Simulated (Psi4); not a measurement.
# TPSS/aug-cc-pVDZ run of GeH3F (fluorogermane)

What is the vertical singlet–triplet gap of GeH3F (fluorogermane) at TPSS/aug-cc-pVDZ? 

The calculation is run with Psi4 1.11.

5 further runs of the same task are left out: 4 that didn't finish, 1 set aside as unsound or not needed.

### 1 Starting point

GeH3F: 5 atoms, total charge 0, spin state singlet. As SMILES, `[F][GeH3]`. The coordinates come from a PBE0-D4/def2-TZVP relaxation.

Bond lengths: F1–Ge2 1.742 Å, Ge2–H3 1.533 Å, Ge2–H4 1.533 Å, Ge2–H5 1.533 Å. Angles: F1–Ge2–H3 106.2°, F1–Ge2–H4 106.2°, F1–Ge2–H5 106.3°, H3–Ge2–H4 112.5°, H3–Ge2–H5 112.5°, H4–Ge2–H5 112.5°.

### 2 Energy and forces at TPSS/aug-cc-pVDZ

job.json reads:

```json
{
  "schema_name": "qcschema_input",
  "schema_version": 1,
  "molecule": {
    "schema_name": "qcschema_molecule",
    "schema_version": 2,
    "symbols": ["F", "Ge", "H", "H", "H"],
    "geometry": [-1.97759839, 0.8962971, 2.1962397, 0.12887932, -0.07861261, -0.13757206, 2.51522547, -0.96753978, 1.24457363, -1.18637006, -2.22609737, -1.57074035, 0.61434996, 2.23667984, -1.8105466],
    "molecular_charge": 0,
    "molecular_multiplicity": 1,
    "fix_symmetry": "c1"
  },
  "driver": "gradient",
  "model": {
    "method": "tpss",
    "basis": "aug-cc-pVDZ"
  },
  "keywords": {
    "puream": true,
    "e_convergence": 1e-09,
    "d_convergence": 1e-08,
    "scf_type": "pk",
    "dft_radial_points": 99,
    "dft_spherical_points": 590
  }
}
```

Run with:

```bash
$ psi4 --qcschema job.json -n 1 --memory 1600MB
```

stdout:

```text
[...]
  Running in c1 symmetry.
[...]
  Nuclear repulsion =  126.699030089755894
[...]
  Multiplicity = 1
[...]
  Nalpha       = 22
  Nbeta        = 22
[...]
    Number of basis functions: 86
[...]
   @RKS iter   1: -2177.88578012846847   -2.60960e+00   1.47614e-02 DIIS/ADIIS
[...]
   @RKS iter  10: -2178.63689740403743   -1.09139e-11   5.64795e-09 DIIS
[...]
    Orbital Energies [Eh]
    ---------------------
    Doubly Occupied:
       1A   -397.790344     2A    -49.366090     3A    -43.905321
       4A    -43.904276     5A    -43.904275     6A    -24.408093
       7A     -6.086283     8A     -4.275884     9A     -4.271158
      10A     -4.271157    11A     -1.162484    12A     -1.143858
      13A     -1.143858    14A     -1.140568    15A     -1.140567
      16A     -1.060672    17A     -0.532947    18A     -0.384632
      19A     -0.370221    20A     -0.370211    21A     -0.308006
      22A     -0.307986
[...]
  @RKS Final Energy: -2178.63689740403743
   => Energetics <=
    Nuclear Repulsion Energy =            126.6990300897558939
    One-Electron Energy =               -3286.7666294183527498
    Two-Electron Energy =                1071.9864973039452707
    DFT Exchange-Correlation Energy =     -90.5557953793858701
    Empirical Dispersion Energy =           0.0000000000000000
    VV10 Nonlocal Energy =                  0.0000000000000000
    Total Energy =                      -2178.6368974040374269
[...]
 Multipole Moments:
 ------------------------------------------------------------------------------------
     Multipole            Electronic (a.u.)      Nuclear  (a.u.)        Total (a.u.)
 ------------------------------------------------------------------------------------
 L = 1.  Multiply by 2.5417464519 to convert [e a0] to [Debye]
 Dipole X            :          0.2845176            0.2320869            0.5166044
 Dipole Y            :         -0.1311252           -0.1077987           -0.2389239
 Dipole Z            :         -0.3156394           -0.2568343           -0.5724737
 Magnitude           :                                                    0.8072737
[...]
  -Total Gradient:
     Atom            X                  Y                   Z
    ------   -----------------  -----------------  -----------------
       1        0.012617369891    -0.005848307511    -0.013974281388
       2       -0.011321919727     0.005269939038     0.012538918066
       3       -0.001859703057     0.000688639435    -0.001017450006
       4        0.000968050002     0.001640415283     0.001133619153
       5       -0.000397910533    -0.001753391987     0.001312665650
[...]
```

The result, in JSON:

```text
{
 "driver": "gradient",
 "model": {
  "method": "tpss",
  "basis": "aug-cc-pVDZ"
 },
 "success": true,
 "return_result": [0.012617369891302577, -0.005848307510508743, -0.013974281388289905, -0.011321919726522828, 0.005269939037675718, 0.012538918065517907, -0.0018597030571506357, 0.0006886394348846955, -0.0010174500064619035, 0.0009680500021452682, 0.0016404152834862407, 0.0011336191530133266, -0.0003979105326877494, -0.0017533919873006232, 0.001312665650276157],
 "properties": {
  "calcinfo_nbasis": 86,
  "calcinfo_nmo": 86,
  "calcinfo_nalpha": 22,
  "calcinfo_nbeta": 22,
  "calcinfo_natom": 5,
  "nuclear_repulsion_energy": 126.6990300897559,
  "return_energy": -2178.6368974040374,
  "return_gradient": [0.012617369891302577, -0.005848307510508743, -0.013974281388289905, -0.011321919726522828, 0.005269939037675718, 0.012538918065517907, -0.0018597030571506357, 0.0006886394348846955, -0.0010174500064619035, 0.0009680500021452682, 0.0016404152834862407, 0.0011336191530133266, -0.0003979105326877494, -0.0017533919873006232, 0.001312665650276157],
  "scf_one_electron_energy": -3286.7666294183527,
  "scf_two_electron_energy": 1071.9864973039453,
  "scf_xc_energy": -90.55579537938587,
  "scf_dipole_moment": [0.5166044145931519, -0.23892389676121145, -0.5724736825896619],
  "scf_total_energy": -2178.6368974040374,
  "scf_total_gradient": [0.012617369891302577, -0.005848307510508743, -0.013974281388289905, -0.011321919726522828, 0.005269939037675718, 0.012538918065517907, -0.0018597030571506357, 0.0006886394348846955, -0.0010174500064619035, 0.0009680500021452682, 0.0016404152834862407, 0.0011336191530133266, -0.0003979105326877494, -0.0017533919873006232, 0.001312665650276157],
  "scf_iterations": 10
 }
}
```

Wall time 35 s (1 thread of Intel Xeon 6975P-C (Granite Rapids), shared host); peak memory 1.1 GiB.

### 3 The triplet, same level

fgeh3.xyz reads:

```xyz
5
FGeH3
F     -1.046500     0.474300     1.162200
Ge     0.068200    -0.041600    -0.072800
H      1.331000    -0.512000     0.658600
H     -0.627800    -1.178000    -0.831200
H      0.325100     1.183600    -0.958100
```

job.py reads:

```python
import psi4

psi4.set_memory(1600000000)
psi4.set_num_threads(1)
psi4.set_output_file('run.log', False)

with open('fgeh3.xyz') as f:
    atoms = ''.join(f.readlines()[2:])
molecule = psi4.geometry('0 3\n' + atoms + 'symmetry c1\nno_reorient\nno_com')

psi4.set_options({
    'basis': 'aug-cc-pVDZ',
    'reference': 'uks',
    'puream': True,
    'e_convergence': 1e-09,
    'd_convergence': 1e-08,
    'scf_type': 'pk',
    'dft_radial_points': 99,
    'dft_spherical_points': 590,
    'maxiter': 200,
})

result, w = psi4.gradient('tpss', return_wfn=True)
psi4.oeprop(w, 'DIPOLE', 'LOWDIN_CHARGES', 'MAYER_INDICES', title='TPSS')
print('gradient / Eh bohr^-1')
print(result.np.round(6))
print(f'energy = {w.energy():.10f} Eh')
```

Run with:

```bash
$ python job.py
```

run.log:

```text
[...]
  Running in c1 symmetry.
[...]
  Nuclear repulsion =  126.699029936138061
[...]
  Multiplicity = 3
[...]
  Nalpha       = 23
  Nbeta        = 21
[...]
    Number of basis functions: 86
[...]
   @UKS iter   1: -2177.46584071331790   -2.18966e+00   1.55729e-02 ADIIS/DIIS
[...]
   @UKS iter  33: -2178.38148673508886   -3.18323e-12   9.91109e-09 DIIS
[...]
   @S^2 Observed:                2.004761638E+00
[...]
    Orbital Energies [Eh]
    ---------------------
    Alpha Occupied:
       1A   -397.813878     2A    -49.389917     3A    -43.929731
       4A    -43.928174     5A    -43.927725     6A    -24.477519
       7A     -6.110983     8A     -4.301344     9A     -4.296633
      10A     -4.294595    11A     -1.194758    12A     -1.172063
      13A     -1.169304    14A     -1.167951    15A     -1.164703
      16A     -1.117593    17A     -0.584823    18A     -0.454339
      19A     -0.436078    20A     -0.416321    21A     -0.389521
      22A     -0.348317    23A     -0.084543
    Alpha Virtual:
      24A     -0.047240    25A     -0.011578    26A     -0.011522
[...]
  @UKS Final Energy: -2178.38148673508886
   => Energetics <=
    Nuclear Repulsion Energy =            126.6990299361380607
    One-Electron Energy =               -3285.1844907880631581
    Two-Electron Energy =                1070.5354611916109207
    DFT Exchange-Correlation Energy =     -90.4314870747747648
    Empirical Dispersion Energy =           0.0000000000000000
    VV10 Nonlocal Energy =                  0.0000000000000000
    Total Energy =                      -2178.3814867350888562
[...]
  -Total Gradient:
     Atom            X                  Y                   Z
    ------   -----------------  -----------------  -----------------
       1        0.050913383317    -0.025319408646    -0.055628640050
       2       -0.041399490196     0.056759293227     0.029141032456
       3       -0.009824376037    -0.009932971360    -0.001710639409
       4        0.007278473160    -0.004129544218     0.011288315950
       5       -0.006959831541    -0.017381314436     0.016901074702
[...]
 Multipole Moments:
 ------------------------------------------------------------------------------------
     Multipole            Electronic (a.u.)      Nuclear  (a.u.)        Total (a.u.)
 ------------------------------------------------------------------------------------
 L = 1.  Multiply by 2.5417464519 to convert [e a0] to [Debye]
 Dipole X            :         11.8521241          -11.7310418            0.1210822
 Dipole Y            :         -4.4405136            4.5941132            0.1535996
 Dipole Z            :        -13.4546201           13.2271380           -0.2274821
 Magnitude           :                                                    0.3000031
[...]
```

The script printed:

```text
gradient / Eh bohr^-1
[[ 0.050913 -0.025319 -0.055629]
 [-0.041399  0.056759  0.029141]
 [-0.009824 -0.009933 -0.001711]
 [ 0.007278 -0.00413   0.011288]
 [-0.00696  -0.017381  0.016901]]
energy = -2178.3814867351 Eh
```

Wall time 93 s (1 thread of Intel Xeon 6975P-C (Granite Rapids), shared host); peak memory 1.1 GiB.

### 4 What came out

At TPSS/aug-cc-pVDZ:

| quantity | value |
| --- | --- |
| singlet: total energy | -2178.63690 Eh |
| singlet: dipole moment | 2.05 D |
| singlet: HOMO energy | -8.38 eV |
| singlet: LUMO energy | -1.17 eV |
| singlet: HOMO–LUMO gap | 7.21 eV |
| singlet: largest force on an atom | 1.014 eV/Å |
| triplet: total energy | -2178.38149 Eh |
| triplet: dipole moment | 0.76 D |
| triplet: HOMO energy (highest over α and β) | -2.30 eV |
| triplet: ⟨S²⟩ | 2.005 |
| triplet: largest force on an atom | 4.090 eV/Å |
| vertical energy of the triplet above the singlet | 6.950 eV |

In words: At this shape the triplet lies 6.95 eV (671 kJ/mol) above the singlet. The largest force (singlet) is 1.01 eV/Å: the shape isn't a stationary point for this species at this level.
